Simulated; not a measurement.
# Fe3Co: the cost of one run

Program: an electronic-structure code. Level of theory: DFT PBE, scalar-relativistic, plane waves, PAW. These are calculated values, not measurements.

**1. Starting point**

It takes space group Fm-3m (No. 225, cubic). The conventional cell has a = 5.808 Å, b = 5.808 Å, c = 5.808 Å, α = 90.00°, β = 90.00°, γ = 90.00°. Fe (site symmetry m-3m) has 8 Fe at 2.51 Å as nearest neighbours. Fe (site symmetry -43m) is surrounded by 4 Fe at 2.51 Å and 4 Co at 2.51 Å. Co (site symmetry m-3m) is surrounded by 8 Fe at 2.51 Å.

Coordinates:

```xyz
4
Lattice="0.0000 2.9040 2.9040 2.9040 0.0000 2.9040 2.9040 2.9040 0.0000" Properties=species:S:1:pos:R:3 pbc="T T T"
Fe    2.9040    2.9040    2.9040
Fe    1.4520    1.4520    1.4520
Fe    4.3560    4.3560    4.3560
Co    0.0000    0.0000    0.0000
```

This is candidate A: BiF3 (D0_3) type (Fm-3m, No. 225).

(A quick probe on a coarse mesh, which set the mesh and smearing, is not shown.)

**3. Rough relaxation on the coarse mesh (candidate A)**

Contents of input.yaml:

```yaml
crystal:
  lattice:
    - [0.0, 2.9039827225, 2.9039827225]
    - [2.9039827225, 0.0, 2.9039827225]
    - [2.9039827225, 2.9039827225, 0.0]
  atoms:
    - { symbol: Fe, position: [0.5, 0.5, 0.5], spin: 2.71 }
    - { symbol: Fe, position: [0.25, 0.25, 0.25], spin: 2.98 }
    - { symbol: Fe, position: [0.75, 0.75, 0.75], spin: 2.98 }
    - { symbol: Co, position: [0.0, 0.0, 0.0], spin: 2.02 }
basis:
  ecutwfc: 420
kpoints:
  mp_grid: { grid: [6, 6, 6] }
hamiltonian:
  xc: pbe
scf:
  occupations: { method: gaussian, width: 0.1 }
  lower_state_search: "off"
output:
  forces: true
  stress: true
  eigenvalues: true
  populations: true
magnetization:
  spin_polarized: true
relax:
  adjacent_minimum: "off"
  f_tol: 0.04
  max_steps: 70
  cell: { stress_tol: 0.4 }
```

Launch:

```bash
$ dft run input.yaml --threads 1 --pin off --max-ram 2560MiB --backend cpu --events-out ev --progress --plain --runs-dir out
```

Q: Estimate wall time and peak memory on 1 thread of Intel Xeon 6975P-C (Granite Rapids), shared host.

About 11 s, with a peak of 0.41 GiB.
